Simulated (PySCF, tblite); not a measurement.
**C₅H₁₄GeOSi: geometry, infrared bands and NMR shifts**

Aim: predict the infrared bands and NMR shifts of C₅H₁₄GeOSi (`CCC[C@@H]1[SiH2][C@@H]1[O][GeH3]`).

Computed with tblite 0.8.0 and PySCF 2.14.0, with density-fitted response routines of our own, on a single molecule in the gas phase. Atoms count from 0, in the outputs and in this text.

### 1 Starting geometry

22 atoms, charge 0, multiplicity 1; geometry from: force field or distance geometry start.

Bonds of the start (Å): C0–C1 1.52, C1–C2 1.55, C2–C3 1.53, C3–Si4 1.91, Si4–C5 1.91, C5–O6 1.41, O6–Ge7 1.80, C5–C3 1.49, C0–H8 1.11, C0–H9 1.11, C0–H10 1.12, C1–H11 1.11, C1–H12 1.10, C2–H13 1.11, C2–H14 1.11, C3–H15 1.10, Si4–H16 1.47, Si4–H17 1.46, C5–H18 1.11, Ge7–H19 1.55, Ge7–H20 1.55, Ge7–H21 1.55.

### 2 Geometry optimisation with GFN2-xTB

Job settings and geometry (Å):

```
{"job": {"kind": "relax", "xc": "GFN2-xTB", "basis": "xTB"}, "charge": 0, "multiplicity": 1}
C     -2.967800     1.341300    -0.050600
C     -1.856600     0.565400    -0.729900
C     -1.212700    -0.447300     0.252900
C     -0.109400    -1.231700    -0.457300
Si     1.092800    -2.071700     0.763400
C      1.258400    -0.653300    -0.500600
O      1.354400     0.623000     0.084800
Ge     3.108700     1.024200     0.203100
H     -3.770700     0.650400     0.295600
H     -2.588600     1.913400     0.823600
H     -3.417600     2.058800    -0.777800
H     -2.267100     0.019000    -1.599800
H     -1.083600     1.277300    -1.065900
H     -1.995400    -1.163900     0.582800
H     -0.849000     0.096700     1.153800
H     -0.392600    -1.872800    -1.303700
H      1.878100    -3.208200     0.264600
H      1.209100    -1.510900     2.108900
H      1.777900    -0.818300    -1.464500
H      3.839400    -0.058200     1.043800
H      3.266800     2.405400     0.889400
H      3.715100     1.080900    -1.222300
```

On the command line:

```console
$ OMP_NUM_THREADS=1 python probes_run.py task.json out
```

This one command runs all jobs of the session in turn.

The log of the run:

```text
step      E/eV     max force
  0    -694.15025    1.537
  1    -694.29441    1.144
  2    -694.44033    0.629
  3    -694.46755    0.383
  4    -694.49702    0.311
  5    -694.51014    0.294
  6    -694.52650    0.319
  7    -694.53660    0.263
  8    -694.54681    0.233
  9    -694.55505    0.235
 10    -694.56262    0.185
 11    -694.56901    0.204
 12    -694.57537    0.173
 13    -694.58131    0.138
 14    -694.58613    0.143
 15    -694.58976    0.126
 16    -694.59249    0.120
 17    -694.59495    0.111
 18    -694.59804    0.136
 19    -694.60225    0.163
 20    -694.60750    0.166
 21    -694.61284    0.173
 22    -694.61738    0.146
 23    -694.62128    0.131
 24    -694.62518    0.143
 25    -694.62903    0.129
 26    -694.63242    0.107
 27    -694.63524    0.118
 28    -694.63755    0.099
 29    -694.63940    0.087
 30    -694.64083    0.076
 31    -694.64207    0.076
 32    -694.64330    0.086
 33    -694.64454    0.086
 34    -694.64572    0.080
 35    -694.64687    0.074
 36    -694.64810    0.080
 37    -694.64942    0.079
 38    -694.65071    0.087
 39    -694.65187    0.083
 40    -694.65298    0.079
 41    -694.65408    0.082
 42    -694.65501    0.065
 43    -694.65563    0.048
 44    -694.65607    0.041
 45    -694.65649    0.050
 46    -694.65695    0.057
 47    -694.65738    0.046
 48    -694.65770    0.035
 49    -694.65792    0.029
 50    -694.65811    0.029
 51    -694.65829    0.030
 52    -694.65846    0.028
 53    -694.65862    0.028
 54    -694.65878    0.029
 55    -694.65893    0.028
 56    -694.65907    0.028
 57    -694.65921    0.027
 58    -694.65934    0.032
 59    -694.65949    0.032
 60    -694.65967    0.030
 61    -694.65986    0.036
 62    -694.66006    0.033
 63    -694.66029    0.047
 64    -694.66056    0.048
 65    -694.66087    0.045
 66    -694.66121    0.045
 67    -694.66153    0.035
 68    -694.66183    0.049
 69    -694.66217    0.054
 70    -694.66262    0.052
 71    -694.66321    0.056
 72    -694.66387    0.068
 73    -694.66443    0.069
 74    -694.66486    0.052
 75    -694.66527    0.048
 76    -694.66571    0.063
 77    -694.66613    0.059
 78    -694.66647    0.036
 79    -694.66675    0.042
 80    -694.66702    0.042
 81    -694.66728    0.048
 82    -694.66749    0.034
 83    -694.66765    0.025
 84    -694.66779    0.028
 85    -694.66795    0.041
 86    -694.66810    0.035
 87    -694.66821    0.018
 88    -694.66829    0.018
 89    -694.66837    0.026
 90    -694.66847    0.032
 91    -694.66859    0.026
 92    -694.66871    0.021
 93    -694.66882    0.021
 94    -694.66892    0.029
 95    -694.66899    0.023
 96    -694.66904    0.013
 97    -694.66907    0.012
 98    -694.66911    0.018
 99    -694.66916    0.023
100    -694.66921    0.017
101    -694.66924    0.013
102    -694.66927    0.012
103    -694.66931    0.014
104    -694.66934    0.013
105    -694.66938    0.014
106    -694.66941    0.015
107    -694.66944    0.013
108    -694.66947    0.017
109    -694.66950    0.014
110    -694.66954    0.012
111    -694.66956    0.011
112    -694.66959    0.016
113    -694.66962    0.020
114    -694.66966    0.019
115    -694.66970    0.013
116    -694.66973    0.011
117    -694.66977    0.018
118    -694.66983    0.027
119    -694.66991    0.028
120    -694.67000    0.020
121    -694.67007    0.020
122    -694.67014    0.025
123    -694.67023    0.038
124    -694.67035    0.040
125    -694.67050    0.028
126    -694.67067    0.027
127    -694.67083    0.029
128    -694.67094    0.035
129    -694.67105    0.032
130    -694.67115    0.021
131    -694.67124    0.018
132    -694.67133    0.026
133    -694.67141    0.029
134    -694.67148    0.022
135    -694.67155    0.020
136    -694.67161    0.022
137    -694.67169    0.021
138    -694.67177    0.020
139    -694.67187    0.028
140    -694.67198    0.036
141    -694.67210    0.043
142    -694.67231    0.038
143    -694.67271    0.037
144    -694.67310    0.037
145    -694.67372    0.057
146    -694.67430    0.073
147    -694.67160    0.218
148    -694.67511    0.046
149    -694.67549    0.031
150    -694.67455    0.150
151    -694.67622    0.027
152    -694.67655    0.031
153    -694.67570    0.146
154    -694.67709    0.033
155    -694.67735    0.035
156    -694.67747    0.117
157    -694.67811    0.045
158    -694.67841    0.042
159    -694.67949    0.127
160    -694.68067    0.062
161    -694.68183    0.070
162    -694.68329    0.157
163    -694.68592    0.079
164    -694.68862    0.078
165    -694.68801    0.214
166    -694.69157    0.088
167    -694.69252    0.080
168    -694.69406    0.066
169    -694.69575    0.109
170    -694.69688    0.095
171    -694.69851    0.086
172    -694.69985    0.101
173    -694.70131    0.091
174    -694.70245    0.087
175    -694.70385    0.078
176    -694.70526    0.105
177    -694.70704    0.096
178    -694.70857    0.068
179    -694.70992    0.068
180    -694.71112    0.069
181    -694.71248    0.057
182    -694.71341    0.048
183    -694.71412    0.053
184    -694.71476    0.042
185    -694.71531    0.036
186    -694.71569    0.037
187    -694.71592    0.036
188    -694.71609    0.031
189    -694.71626    0.030
190    -694.71645    0.033
191    -694.71666    0.035
192    -694.71681    0.035
193    -694.71696    0.027
194    -694.71707    0.030
195    -694.71718    0.030
196    -694.71732    0.028
197    -694.71754    0.037
198    -694.71784    0.045
199    -694.71821    0.040
200    -694.71865    0.052
201    -694.71920    0.053
202    -694.71987    0.057
203    -694.72061    0.067
204    -694.72132    0.060
205    -694.72197    0.058
206    -694.72266    0.058
207    -694.72339    0.082
208    -694.72424    0.087
209    -694.72515    0.053
210    -694.72577    0.038
211    -694.72598    0.037
212    -694.72632    0.030
213    -694.72656    0.033
214    -694.72678    0.027
215    -694.72697    0.032
216    -694.72714    0.030
217    -694.72730    0.024
218    -694.72745    0.031
219    -694.72758    0.028
220    -694.72767    0.021
221    -694.72774    0.017
222    -694.72780    0.018
223    -694.72785    0.015
224    -694.72790    0.016
225    -694.72794    0.012
226    -694.72797    0.009
```

Relaxation path: (not every step is listed)

| step | energy from step 0 (eV) | largest force (eV/Å) |
| --- | --- | --- |
| 0 | 0.0000 | 1.5374 |
| 1 | -0.1442 | 1.1439 |
| 2 | -0.2901 | 0.6290 |
| 3 | -0.3173 | 0.3832 |
| 4 | -0.3468 | 0.3112 |
| 5 | -0.3599 | 0.2940 |
| 6 | -0.3763 | 0.3194 |
| 7 | -0.3863 | 0.2625 |
| 8 | -0.3966 | 0.2332 |
| 29 | -0.4891 | 0.0872 |
| 50 | -0.5079 | 0.0287 |
| 71 | -0.5130 | 0.0557 |
| 92 | -0.5185 | 0.0212 |
| 113 | -0.5194 | 0.0201 |
| 134 | -0.5212 | 0.0220 |
| 155 | -0.5271 | 0.0352 |
| 176 | -0.5550 | 0.1048 |
| 197 | -0.5673 | 0.0366 |
| 218 | -0.5772 | 0.0308 |
| 221 | -0.5775 | 0.0172 |
| 222 | -0.5775 | 0.0183 |
| 223 | -0.5776 | 0.0145 |
| 224 | -0.5776 | 0.0156 |
| 225 | -0.5777 | 0.0123 |
| 226 | -0.5777 | 0.0088 |

Distances of close pairs at the start and the end, largest changes first:

| bond | before (Å) | after (Å) | change (Å) |
| --- | --- | --- | --- |
| O6–Ge7 | 1.803 | 1.735 | -0.068 |
| Ge7–H20 | 1.550 | 1.489 | -0.061 |
| C3–C5 | 1.486 | 1.543 | +0.057 |
| Ge7–H19 | 1.553 | 1.509 | -0.044 |
| Ge7–H21 | 1.550 | 1.506 | -0.044 |
| C0–H10 | 1.116 | 1.088 | -0.028 |
| C0–H8 | 1.114 | 1.089 | -0.026 |
| C0–H9 | 1.111 | 1.088 | -0.023 |

The end geometry stands in the next job.

### 3 Infrared spectrum with GFN2-xTB

Job settings and geometry (Å):

```
{"job": {"kind": "ir", "xc": "GFN2-xTB", "basis": "xTB"}, "charge": 0, "multiplicity": 1}
C     -2.527165     1.533797     0.112258
C     -1.735212     0.464660    -0.628690
C     -0.981127    -0.452636     0.335392
C     -0.095504    -1.421831    -0.412287
Si     1.433522    -2.231360     0.343964
C      1.237483    -0.912270    -0.998534
O      1.590720     0.433359    -0.853681
Ge     2.414921     1.255598     0.432719
H     -3.245320     1.078318     0.791765
H     -1.856476     2.164049     0.693392
H     -3.069434     2.164586    -0.588627
H     -2.411320    -0.137091    -1.241483
H     -1.015260     0.942553    -1.295052
H     -1.698166    -1.002928     0.951621
H     -0.372943     0.160986     1.005148
H     -0.664428    -2.005841    -1.132130
H      1.829922    -3.562587    -0.075024
H      1.871081    -1.752287     1.646436
H      1.385827    -1.191580    -2.040856
H      1.596377     1.307661     1.699343
H      2.573244     2.602243    -0.182783
H      3.728848     0.581988     0.731453
```

The log of the run:

```text
mode    cm-1     km/mol
  1      39.5      0.03
  2      69.3      0.43
  3      93.8      0.57
  4      99.3      0.16
  5     118.0      2.46
  6     131.3      1.21
  7     221.3      1.02
  8     249.1      0.30
  9     277.9      0.66
 10     315.1      1.06
 11     355.5      5.36
 12     417.9      0.01
 13     458.8     46.22
 14     484.8    116.45
 15     511.2     98.14
 16     571.3    113.40
 17     597.2     51.28
 18     618.5    115.83
 19     681.1     44.70
 20     710.6    116.74
 21     739.2     53.03
 22     762.5    230.86
 23     780.8     28.43
 24     796.1    149.57
 25     835.0    130.56
 26     869.9     94.25
 27     906.1     21.70
 28     940.5      6.01
 29     960.1     39.59
 30    1042.2      3.73
 31    1065.8     53.58
 32    1094.1      0.78
 33    1123.3      8.98
 34    1143.2     37.78
 35    1188.8     41.50
 36    1227.3      0.75
 37    1265.6      2.01
 38    1280.9      2.49
 39    1297.7     15.88
 40    1322.6      4.06
 41    1362.6      0.67
 42    1413.9      1.02
 43    1483.8      0.80
 44    1492.2      0.15
 45    1504.8      2.16
 46    1506.4      1.38
 47    1889.9    123.80
 48    1947.2    532.33
 49    2082.9    396.04
 50    2320.0    198.36
 51    2366.9    375.89
 52    2939.7     40.69
 53    2942.6     39.24
 54    2961.4     13.32
 55    2967.1     52.96
 56    2983.8     73.09
 57    2994.3     21.16
 58    3022.8     66.02
 59    3025.8     51.58
 60    3033.8     39.12
```

The strongest bands and the atoms that carry them (share of the mass-weighted mode):

| cm⁻¹ | km/mol | atoms |
| --- | --- | --- |
| 762 | 230.9 | H20 42 %, H21 30 %, H19 18 % |
| 796 | 149.6 | H20 54 %, H19 25 %, H21 16 % |
| 835 | 130.6 | H19 50 %, H21 44 % |
| 1890 | 123.8 | H19 62 %, H21 33 % |
| 1947 | 532.3 | H21 63 %, H19 35 % |
| 2083 | 396.0 | H20 94 % |
| 2320 | 198.4 | H17 94 % |
| 2367 | 375.9 | H16 93 % |

### 4 Nuclear shieldings: PBE0/pcSseg-1

Same as in step 3 but for these lines:

```diff
@@ -1,2 +1,2 @@
-{"job": {"kind": "ir", "xc": "GFN2-xTB", "basis": "xTB"}, "charge": 0, "multiplicity": 1}
+{"job": {"kind": "nmr", "xc": "PBE0", "basis": "pcSseg-1"}, "charge": 0, "multiplicity": 1}
 C     -2.527165     1.533797     0.112258
```

With the program's defaults for keys left out, this is: GIAO PBE0/pcSseg-1 NMR shielding, non-relativistic, gas phase.

The log of the run:

```text
coarse grid: 79520 points
cycle   1  E = -2639.4909923545  dE =  1.896e-01  |g| = 1.127e+00  |ddm| = 4.245e+00
cycle   2  E = -2639.1655685109  dE =  3.254e-01  |g| = 1.664e+00  |ddm| = 2.177e+00
cycle   3  E = -2639.6283361709  dE = -4.628e-01  |g| = 3.297e-01  |ddm| = 1.782e+00
cycle   4  E = -2639.6485822948  dE = -2.025e-02  |g| = 7.649e-02  |ddm| = 3.281e-01
cycle   5  E = -2639.6493730173  dE = -7.907e-04  |g| = 1.453e-02  |ddm| = 6.939e-02
cycle   6  E = -2639.6494157363  dE = -4.272e-05  |g| = 6.940e-03  |ddm| = 2.265e-02
cycle   7  E = -2639.6494267797  dE = -1.104e-05  |g| = 1.063e-03  |ddm| = 7.224e-03
cycle   8  E = -2639.6494270275  dE = -2.479e-07  |g| = 4.730e-04  |ddm| = 1.717e-03
final grid: 167424 points
cycle   9  E = -2639.6495140167  dE = -7.207e-08  |g| = 7.185e-04  |ddm| = 2.668e-03
cycle  10  E = -2639.6495138431  dE =  1.736e-07  |g| = 1.092e-03  |ddm| = 1.867e-03
cycle  11  E = -2639.6495141449  dE = -3.018e-07  |g| = 5.748e-05  |ddm| = 1.158e-03
cycle  12  E = -2639.6495141457  dE = -7.890e-10  |g| = 1.385e-05  |ddm| = 7.689e-05
converged SCF energy = -2639.6495141457

GIAO shielding tensors (ppm)
atom      isotropic    diamagn.    paramagn.     s11        s22        s33       span
  0 C      169.847     246.081     -76.235    158.208    163.687    187.644     29.436
  1 C      155.977     249.030     -93.053    141.702    152.986    173.243     31.540
  2 C      154.280     247.863     -93.583    134.081    150.576    178.184     44.103
  3 C      167.201     255.442     -88.241    138.454    158.292    204.858     66.405
  4 Si     498.118     882.382    -384.264    390.023    428.204    676.128    286.106
  5 C      123.971     244.139    -120.168     71.158    104.655    196.099    124.942
  6 O      346.383     403.043     -56.661    284.899    359.489    394.760    109.861
  7 Ge    1401.482    2756.976   -1355.494   1260.948   1302.605   1640.893    379.945
  8 H       30.752      29.008       1.744     26.493     28.696     37.067     10.573
  9 H       30.749      30.711       0.038     25.910     30.487     35.850      9.940
 10 H       30.436      27.845       2.591     25.779     27.271     38.258     12.479
 11 H       30.309      32.012      -1.703     25.514     29.879     35.533     10.019
 12 H       29.793      33.551      -3.759     24.515     31.518     33.345      8.829
 13 H       29.720      32.416      -2.696     23.868     29.860     35.431     11.563
 14 H       30.407      34.959      -4.552     25.810     32.203     33.208      7.399
 15 H       30.618      33.173      -2.554     24.704     28.308     38.844     14.139
 16 H       29.194      30.701      -1.507     23.671     25.682     38.228     14.557
 17 H       29.030      31.824      -2.794     23.960     29.108     34.023     10.064
 18 H       27.055      30.304      -3.249     21.356     26.480     33.330     11.974
 19 H       26.851      30.359      -3.508     19.579     24.641     36.333     16.754
 20 H       27.042      29.205      -2.163     19.967     22.375     38.784     18.818
 21 H       26.939      28.645      -1.706     20.710     22.624     37.484     16.774
```

Run time: 1.8 min. Hardware: 1 thread of Arm Neoverse N1, shared host; peak memory 1.2 GiB.

The references, computed at this level on geometries of the same kind, shield at (ppm): ¹H TMS 31.72, ¹³C TMS 186.9, ²⁹Si TMS 349.2, ¹⁷O H2O 336.1, ⁷³Ge GeMe4 1331. Their shielding less the atom's gives the shift. The references are single molecules in the gas phase, so shifts against H2O, NH3, PH3, H3PO4 or CFCl3 are not on the usual liquid scales and can be off by tens of ppm. Atoms listed in one row are averaged.

| atoms | environment | σ (ppm) | δ (ppm) |
| --- | --- | --- | --- |
| C5 | three-membered-ring carbon | 124.0 | 63.0 |
| C2 | sp3 CH2 | 154.3 | 32.6 |
| C1 | sp3 CH2 | 156.0 | 30.9 |
| C3 | three-membered-ring carbon | 167.2 | 19.7 |
| C0 | methyl carbon | 169.8 | 17.1 |
| H19, H20, H21 | hydrogen on a germanium bonded to O | 26.94 | 4.77 |
| H18 | hydrogen on a three-membered-ring carbon | 27.05 | 4.66 |
| H17 | hydrogen on a silicon bonded to 2 C, in a 3-membered ring | 29.03 | 2.69 |
| H16 | hydrogen on a silicon bonded to 2 C, in a 3-membered ring | 29.19 | 2.52 |
| H13 | hydrogen on an sp3 CH2 | 29.72 | 2.00 |
| H12 | hydrogen on an sp3 CH2 | 29.79 | 1.92 |
| H11 | hydrogen on an sp3 CH2 | 30.31 | 1.41 |
| H14 | hydrogen on an sp3 CH2 | 30.41 | 1.31 |
| H15 | hydrogen on a three-membered-ring carbon | 30.62 | 1.10 |
| H8, H9, H10 | hydrogen on a methyl carbon | 30.65 | 1.07 |
| Si4 | silicon bonded to 2 C, 2 H, in a 3-membered ring | 498.1 | -149.0 |
| O6 | oxygen bonded to C, Ge | 346.4 | -10.3 |
| Ge7 | germanium bonded to O, 3 H | 1401 | -71 |

The run also stored atomic charges by several schemes (e):

| atoms | Mulliken | IAO | Hirshfeld | ESP fit |
| --- | --- | --- | --- | --- |
| C0 | -0.26 | -0.42 | -0.12 | -0.47 |
| C1 | -0.27 | -0.25 | -0.07 | 0.34 |
| C2 | -0.16 | -0.24 | -0.07 | -0.05 |
| C3 | -0.45 | -0.36 | -0.12 | -0.38 |
| Si4 | 0.45 | 0.55 | 0.27 | 0.19 |
| C5 | -0.01 | -0.14 | -0.05 | -0.25 |
| O6 | -0.70 | -0.60 | -0.23 | -0.29 |
| Ge7 | 0.51 | 0.74 | 0.39 | 0.40 |

Mayer bond orders: C0–C1 1.07, C1–C2 1.02, C2–C3 1.03, C3–Si4 0.92, Si4–C5 0.94, C5–O6 0.91, O6–Ge7 0.80, C5–C3 0.85.

Ring of atoms C3, Si4, C5: NICS(0) -24.4, NICS(1) -7.7, NICS(1)zz -15.1 ppm (means of both faces; NICS(1) differs between them: -9.6 and -5.9).

The two faces differ (NICS(1)zz -19.6 and -10.6 ppm).

In rings of three or four atoms NICS is ruled by the nearby σ bonds, so it says little on aromaticity.

### 5 What came out

| quantity | value |
| --- | --- |
| strongest single infrared mode (GFN2-xTB) | 1947 cm⁻¹, 532 km/mol |
| zero-point energy (GFN2-xTB) | 105.7 kcal/mol |
| ¹³C shifts against TMS (PBE0/pcSseg-1) | 63.0, 32.6, 30.9, 19.7, 17.1 ppm |
| ¹H shifts against TMS (PBE0/pcSseg-1, means over atoms taken as alike) | 4.77, 4.66, 2.69, 2.52, 2.00, 1.92, 1.41, 1.31, 1.10, 1.07 ppm |
| ²⁹Si shifts against TMS (PBE0/pcSseg-1) | -149.0 ppm |
| ¹⁷O shifts against H2O (PBE0/pcSseg-1) | -10.3 ppm |
| ⁷³Ge shifts against GeMe4 (PBE0/pcSseg-1) | -71 ppm |

In words: Relaxing lowered the energy by 0.578 eV in 226 steps; the close pair that moved most is O6–Ge7, from 1.803 to 1.735 Å. No mode is imaginary among the 60: a minimum at this level. The strongest single mode, at 1947 cm⁻¹, moves mainly H21 and H19. Unscaled tight-binding wavenumbers are off by several per cent, some by more. Its intensities can rank the bands wrongly. At PBE0/pcSseg-1: The largest span, 380 ppm, is at Ge7, where the paramagnetic term is -1355 ppm. Spin-orbit coupling is left out, which matters for shieldings and couplings at and beside the heavy atoms.
